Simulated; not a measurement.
**CH₃NSSi: an energy map over bond length Si3–S4 and dihedral C2–Si3–S4–H7**

A grid of calculations on CH3NSSi, SMILES N=C=[SiH]S, to see where the energy is lowest and how it rises around there.

Computed with an electronic-structure code. Level: RKS PBE-D4/def2-TZVP.

## (1) The starting structure

SMILES `N=C=[SiH]S`, 7 atoms, charge 0, spin multiplicity 1.

Atoms are counted from 1 here; the program's logs count them from 0.

Bond lengths: N1–C2 1.206 Å, N1–H5 1.026 Å, C2–Si3 1.849 Å, Si3–S4 2.195 Å, Si3–H6 1.518 Å, S4–H7 1.362 Å. Angles: C2–N1–H5 134.6°, N1–C2–Si3 169.2°, C2–Si3–S4 100.4°, C2–Si3–H6 97.0°, S4–Si3–H6 105.9°, Si3–S4–H7 94.2°.

As a file:

```
N    -0.6202    0.7965    1.8736
C    -0.0262    0.4725    0.8757
Si    0.9137   -0.3341   -0.4975
S    -0.6323   -0.3891   -2.0546
H    -0.8019    0.3526    2.7806
H     1.8027    0.8498   -0.8341
H    -0.6357   -1.7482   -2.1437
```

This geometry comes from a loose relaxation at PBE in a small basis, which is not shown.

## (2) Geometry optimisation

input.yaml

```yaml
crystal:
  periodic: [false, false, false]
  atoms:
    - { symbol: "N", position_ang: [-0.62022, 0.796537, 1.873629] }
    - { symbol: C, position_ang: [-0.026206, 0.472479, 0.875708] }
    - { symbol: Si, position_ang: [0.913702, -0.334149, -0.497512] }
    - { symbol: S, position_ang: [-0.632305, -0.389076, -2.054633] }
    - { symbol: H, position_ang: [-0.801927, 0.352637, 2.780596] }
    - { symbol: H, position_ang: [1.802693, 0.849821, -0.834055] }
    - { symbol: H, position_ang: [-0.635747, -1.748248, -2.143724] }
basis:
  gaussian: { orbitals: def2-TZVP }
hamiltonian:
  xc: pbe
  dispersion: d4
output:
  forces: true
relax:
  f_tol: 0.003
  max_steps: 120
```

Command:

```console
$ dft run input.yaml --threads 1 --pin off --max-ram 2560MiB --backend cpu --events-out ev --progress --plain --runs-dir out
```

Output, shortened:

```text
Warning: RAYON_NUM_THREADS=1 ignored (pool sized by the plan → 1); use --threads N
[...]
Functional definition: PBE
[...]
980 factors; their error is unknown
[...]
mean field -21277.40053055 eV, -781.9300471577 hartree, gradient 6.2e-5 eV, S^2 0.000000; 0 other end points of the search recorded, 0 dependent functions left out
[...]
reference -21277.40056727 eV, -781.9300485070 hartree; 23, 23 occupied and 131, 131 virtual orbitals, 980 factors
relax step   1: F+E_penalty+E_count = -21277.57045280 eV  Δ(F+E_penalty+E_count) = +0.000e0 eV  max|allowed force component| = 4.248e-1 eV/Å  Δτ_max = 0.0000 Å  (33 SCF iters, accepted)
[...]
relax step   4: F+E_penalty+E_count = -21277.57851857 eV  Δ(F+E_penalty+E_count) = -2.386e-3 eV  max|allowed force component| = 1.028e-1 eV/Å  Δτ_max = 0.0173 Å  (33 SCF iters, accepted)
[...]
relax step   7: F+E_penalty+E_count = -21277.57947164 eV  Δ(F+E_penalty+E_count) = -4.548e-5 eV  max|allowed force component| = 7.348e-2 eV/Å  Δτ_max = 0.0078 Å  (35 SCF iters, accepted)
[...]
relax step  10: F+E_penalty+E_count = -21277.57981169 eV  Δ(F+E_penalty+E_count) = +1.117e-5 eV  max|allowed force component| = 2.513e-2 eV/Å  Δτ_max = 0.0037 Å  (36 SCF iters, rejected (line search))
[...]
relax step  11: F+E_penalty+E_count = -21277.57984108 eV  Δ(F+E_penalty+E_count) = -1.822e-5 eV  max|allowed force component| = 3.261e-3 eV/Å  Δτ_max = 0.0019 Å  (26 SCF iters, accepted)
[...]
relax step  12: F+E_penalty+E_count = -21277.57984238 eV  Δ(F+E_penalty+E_count) = -1.300e-6 eV  max|allowed force component| = 2.324e-3 eV/Å  Δτ_max = 0.0024 Å  (25 SCF iters, accepted)
980 factors; their error is unknown
mean field -21277.40899215 eV, -781.9303581158 hartree, gradient 9.6e-6 eV, S^2 0.000000; 1 other end points of the search recorded, 0 dependent functions left out
[...]
reference -21277.40902891 eV, -781.9303594666 hartree; 23, 23 occupied and 131, 131 virtual orbitals, 980 factors
Total energy: -21277.57987914 eV, -781.9366380967 hartree
Atom 0 at    -0.612444     0.815846     1.866613 Å, force    -0.000476    -0.000247    -0.002324 eV/Å
Atom 1 at    -0.034850     0.465109     0.874842 Å, force    -0.000672     0.000412     0.000813 eV/Å
Atom 2 at     0.887124    -0.342455    -0.487658 Å, force    -0.000284    -0.001076    -0.001066 eV/Å
Atom 3 at    -0.653477    -0.393949    -2.027794 Å, force    -0.000378     0.000817     0.000475 eV/Å
Atom 4 at    -0.772344     0.362325     2.767103 Å, force     0.000627    -0.000194     0.001048 eV/Å
Atom 5 at     1.779691     0.830441    -0.809584 Å, force     0.000283    -0.000078     0.000112 eV/Å
Atom 6 at    -0.593709    -1.737316    -2.183513 Å, force     0.000900     0.000365     0.000942 eV/Å
Dipole moment:    -0.063351    -0.177232     0.583464 e Å
```

It took 83 s on 1 thread of Intel Xeon Platinum 8259CL at 2.50GHz (Skylake/Cascade Lake), shared host; peak memory 0.19 GiB.

Energy and force along the way:

```
step  energy from step 1 (eV)  largest force component (eV/Å)
   1                   0.0000                          0.4248
   2                  -0.0052                          0.1063
   3                  -0.0057                          0.3653
   4                  -0.0081                          0.1028
   5                  -0.0086                          0.0661
   6                  -0.0090                          0.0512
   7                  -0.0090                          0.0735
   8                  -0.0093                          0.0331
   9                  -0.0094                          0.0215
  10                  -0.0094                          0.0251
  11                  -0.0094                          0.0033
  12                  -0.0094                          0.0023
```

Bond lengths before and after, largest changes first:

```
  bond  before (Å)  after (Å)  change (Å)
C2–Si3       1.849      1.833      -0.017
Si3–S4       2.195      2.179      -0.016
Si3–H6       1.518      1.509      -0.010
 S4–H7       1.362      1.354      -0.008
 N1–C2       1.206      1.200      -0.006
 N1–H5       1.026      1.021      -0.005
```

## (3) Plan of the scan

First coordinate, bond length Si3–S4: 7 values from 1.874 to 3.051 Å. Second coordinate, dihedral C2–Si3–S4–H7: 8 values from −180 to 135 °, periodic.

Nothing else is relaxed (all other coordinates rigid). Energies count from the relaxed molecule at the same level. Points are written as (first, second).

Below, 3 of the grid's runs; all are launched alike.

## (4) Grid point (2.658 Å, 45°)

input.yaml

```yaml
crystal:
  periodic: [false, false, false]
  atoms:
    - { symbol: "N", position_ang: [-0.612444, 0.815846, 1.866613] }
    - { symbol: C, position_ang: [-0.03485, 0.465109, 0.874842] }
    - { symbol: Si, position_ang: [0.887124, -0.342455, -0.487658] }
    - { symbol: S, position_ang: [-0.992125, -0.405269, -2.366339] }
    - { symbol: H, position_ang: [-0.772344, 0.362325, 2.767103] }
    - { symbol: H, position_ang: [1.779691, 0.830441, -0.809584] }
    - { symbol: H, position_ang: [-1.389182, 0.871113, -2.152687] }
basis:
  gaussian: { orbitals: def2-TZVP }
hamiltonian:
  xc: pbe
  dispersion: d4
output:
  forces: true
```

Command:

```console
$ dft run input.yaml --threads 1 --pin off --max-ram 2560MiB --backend cpu --events-out ev --progress --plain --runs-dir out
```

Output, shortened:

```text
Warning: RAYON_NUM_THREADS=1 ignored (pool sized by the plan → 1); use --threads N
[...]
[... 1 set-up line as earlier in the session ...]
[...]
980 factors; their error is unknown
[...]
mean field -21276.61830491 eV, -781.9013008958 hartree, gradient 3.5e-5 eV, S^2 0.000000; 0 other end points of the search recorded, 0 dependent functions left out
[...]
reference -21276.61834245 eV, -781.9013022753 hartree; 23, 23 occupied and 131, 131 virtual orbitals, 980 factors
Total energy: -21276.78081514 eV, -781.9072730362 hartree
Atom 0 at    -0.612444     0.815846     1.866613 Å, force     0.158662    -0.145476    -0.044677 eV/Å
Atom 1 at    -0.034850     0.465109     0.874842 Å, force    -0.227250     0.212534    -0.118890 eV/Å
Atom 2 at     0.887124    -0.342455    -0.487658 Å, force    -1.276536    -0.394488    -1.427836 eV/Å
Atom 3 at    -0.992125    -0.405269    -2.366339 Å, force     1.482064     0.122132     1.635535 eV/Å
Atom 4 at    -0.772344     0.362325     2.767103 Å, force    -0.066031     0.026734     0.010915 eV/Å
Atom 5 at     1.779691     0.830441    -0.809584 Å, force    -0.107477     0.137933    -0.054230 eV/Å
Atom 6 at    -1.389182     0.871113    -2.152687 Å, force     0.036569     0.040631    -0.000817 eV/Å
Dipole moment:     0.049436     0.161485     0.865360 e Å
```

Run time: 5.7 s. Hardware: 1 thread of Intel Xeon Platinum 8259CL at 2.50GHz (Skylake/Cascade Lake), shared host; peak memory 0.17 GiB.

That is 77 kJ/mol from the zero.

## (5) Grid point (2.855 Å, 0°)

input.yaml

```yaml
crystal:
  periodic: [false, false, false]
  atoms:
    - { symbol: "N", position_ang: [-0.612444, 0.815846, 1.866613] }
    - { symbol: C, position_ang: [-0.03485, 0.465109, 0.874842] }
    - { symbol: Si, position_ang: [0.887124, -0.342455, -0.487658] }
    - { symbol: S, position_ang: [-1.131407, -0.409924, -2.50558] }
    - { symbol: H, position_ang: [-0.772344, 0.362325, 2.767103] }
    - { symbol: H, position_ang: [1.779691, 0.830441, -0.809584] }
    - { symbol: H, position_ang: [-2.067131, 0.186669, -1.73037] }
basis:
  gaussian: { orbitals: def2-TZVP }
hamiltonian:
  xc: pbe
  dispersion: d4
output:
  forces: true
```

Command:

```console
$ dft run input.yaml --threads 1 --pin off --max-ram 2560MiB --backend cpu --events-out ev --progress --plain --runs-dir out
```

Output, shortened:

```text
Warning: RAYON_NUM_THREADS=1 ignored (pool sized by the plan → 1); use --threads N
[...]
[... 1 set-up line as earlier in the session ...]
[...]
980 factors; their error is unknown
[...]
mean field -21276.13501892 eV, -781.8835404631 hartree, gradient 1.9e-5 eV, S^2 0.000000; 1 other end points of the search recorded, 0 dependent functions left out
[...]
reference -21276.13505675 eV, -781.8835418532 hartree; 23, 23 occupied and 131, 131 virtual orbitals, 980 factors
Total energy: -21276.29338321 eV, -781.8893602434 hartree
Atom 0 at    -0.612444     0.815846     1.866613 Å, force     0.156120    -0.166379    -0.019100 eV/Å
Atom 1 at    -0.034850     0.465109     0.874842 Å, force    -0.182165     0.281018    -0.170201 eV/Å
Atom 2 at     0.887124    -0.342455    -0.487658 Å, force    -1.235597    -0.499614    -1.306114 eV/Å
Atom 3 at    -1.131407    -0.409924    -2.505580 Å, force     1.454613     0.112645     1.473542 eV/Å
Atom 4 at    -0.772344     0.362325     2.767103 Å, force    -0.078481     0.025594     0.028149 eV/Å
Atom 5 at     1.779691     0.830441    -0.809584 Å, force    -0.146149     0.190799    -0.064125 eV/Å
Atom 6 at    -2.067131     0.186669    -1.730370 Å, force     0.031660     0.055937     0.057850 eV/Å
Dipole moment:     0.072092     0.096482     1.007377 e Å
```

Run time: 7.5 s. Hardware: 1 thread of Intel Xeon Platinum 8259CL at 2.50GHz (Skylake/Cascade Lake), shared host; peak memory 0.17 GiB.

On the map this point reads 124 kJ/mol.

## (6) Grid point (2.266 Å, −135°)

input.yaml, as its differences from that of step 5:

```diff
@@ -6,6 +6,6 @@
     - { symbol: Si, position_ang: [0.887124, -0.342455, -0.487658] }
-    - { symbol: S, position_ang: [-1.131407, -0.409924, -2.50558] }
+    - { symbol: S, position_ang: [-0.714975, -0.396005, -2.089273] }
     - { symbol: H, position_ang: [-0.772344, 0.362325, 2.767103] }
     - { symbol: H, position_ang: [1.779691, 0.830441, -0.809584] }
-    - { symbol: H, position_ang: [-2.067131, 0.186669, -1.73037] }
+    - { symbol: H, position_ang: [-0.458688, -1.677092, -2.443653] }
 basis:
```

Command:

```console
$ dft run input.yaml --threads 1 --pin off --max-ram 2560MiB --backend cpu --events-out ev --progress --plain --runs-dir out
```

Output, shortened:

```text
Warning: RAYON_NUM_THREADS=1 ignored (pool sized by the plan → 1); use --threads N
[...]
[... 1 set-up line as earlier in the session ...]
[...]
980 factors; their error is unknown
[...]
mean field -21277.35943273 eV, -781.9285368407 hartree, gradient 2.9e-5 eV, S^2 0.000000; 0 other end points of the search recorded, 0 dependent functions left out
[...]
reference -21277.35946963 eV, -781.9285381968 hartree; 23, 23 occupied and 131, 131 virtual orbitals, 980 factors
Total energy: -21277.52837181 eV, -781.9347452371 hartree
Atom 0 at    -0.612444     0.815846     1.866613 Å, force     0.024307     0.000862    -0.025798 eV/Å
Atom 1 at    -0.034850     0.465109     0.874842 Å, force    -0.090707    -0.048600    -0.095904 eV/Å
Atom 2 at     0.887124    -0.342455    -0.487658 Å, force    -0.539643    -0.096432    -0.600276 eV/Å
Atom 3 at    -0.714975    -0.396005    -2.089273 Å, force     0.592005     0.127239     0.623396 eV/Å
Atom 4 at    -0.772344     0.362325     2.767103 Å, force     0.011165    -0.000174     0.011647 eV/Å
Atom 5 at     1.779691     0.830441    -0.809584 Å, force    -0.013287     0.034392     0.001090 eV/Å
Atom 6 at    -0.458688    -1.677092    -2.443653 Å, force     0.016161    -0.017287     0.085845 eV/Å
Dipole moment:    -0.008730    -0.160933     0.609968 e Å
```

Run time: 4.2 s. Hardware: 1 thread of Intel Xeon Platinum 8259CL at 2.50GHz (Skylake/Cascade Lake), shared host; peak memory 0.18 GiB.

That is 5.0 kJ/mol from the zero.

## (7) The map

56 points were computed. Energies in kJ/mol, from the relaxed molecule at the same level:

```
dihedral C2–Si3–S4–H7 (°) ↓, bond length Si3–S4 (Å) →  1.874  2.070  2.266  2.462  2.658  2.855  3.051
                                                  135    127     34     22     46     84    125    164
                                                   90    111     21     12     39     78    121    161
                                                   45    113     20     11     37     77    120    160
                                                    0    137     37     23     46     83    124    163
                                                  −45    128     34     22     46     84    125    164
                                                  −90    103     15      9     37     78    121    161
                                                 −135     94      9      5     35     76    120    161
                                                 −180    112     24     16     43     83    124    164
```

The dipole moment (D) at each point:

```tsv
dihedral C2–Si3–S4–H7 (°) ↓, bond length Si3–S4 (Å) →	1.874	2.070	2.266	2.462	2.658	2.855	3.051
135	1.16	1.84	2.50	3.13	3.71	4.24	4.70
90	1.88	2.34	2.87	3.41	3.95	4.45	4.90
45	2.54	2.86	3.28	3.75	4.23	4.71	5.14
0	2.60	2.98	3.43	3.92	4.41	4.87	5.30
−45	2.54	2.94	3.41	3.91	4.41	4.88	5.31
−90	2.61	2.92	3.32	3.79	4.26	4.73	5.15
−135	2.31	2.62	3.03	3.50	3.99	4.46	4.89
−180	1.60	2.08	2.63	3.20	3.74	4.25	4.70
```

Energy (kJ/mol) at eleven even steps along the easiest path on the interpolated surface, from its minimum near (2.266 Å, −135°): 0, 2, 6, 12, 16, 20, 20, 18, 12, 9, 7.

## (8) Summary of results

| quantity | value |
| --- | --- |
| lowest point | (2.266 Å, −135°), 5.0 kJ/mol |
| highest computed point | (3.051 Å, 135°), 159 kJ/mol above the lowest |
| dipole moment (D) | 1.16 at (1.874 Å, 135°) to 5.31 at (3.051 Å, −45°); 3.03 at the lowest point |
| time for the whole task | 8.8 min on 1 thread, shared host |

What this shows: The lowest computed point is at (2.266 Å, −135°), 5.0 kJ/mol from the relaxed molecule at the same level. The grid is coarse, so the true minimum lies between grid points and may sit elsewhere than the lowest one. A higher local minimum lies near (2.266 Å, 45°) (6 kJ/mol above the lowest at that grid point). The highest computed point, (3.051 Å, 135°), lies 159 kJ/mol above the lowest. On the interpolated surface the easiest way out of the lowest well to the well at (2.266 Å, 45°) passes a barrier of about 21 kJ/mol. Round the minimum the two coordinates are nearly uncoupled.
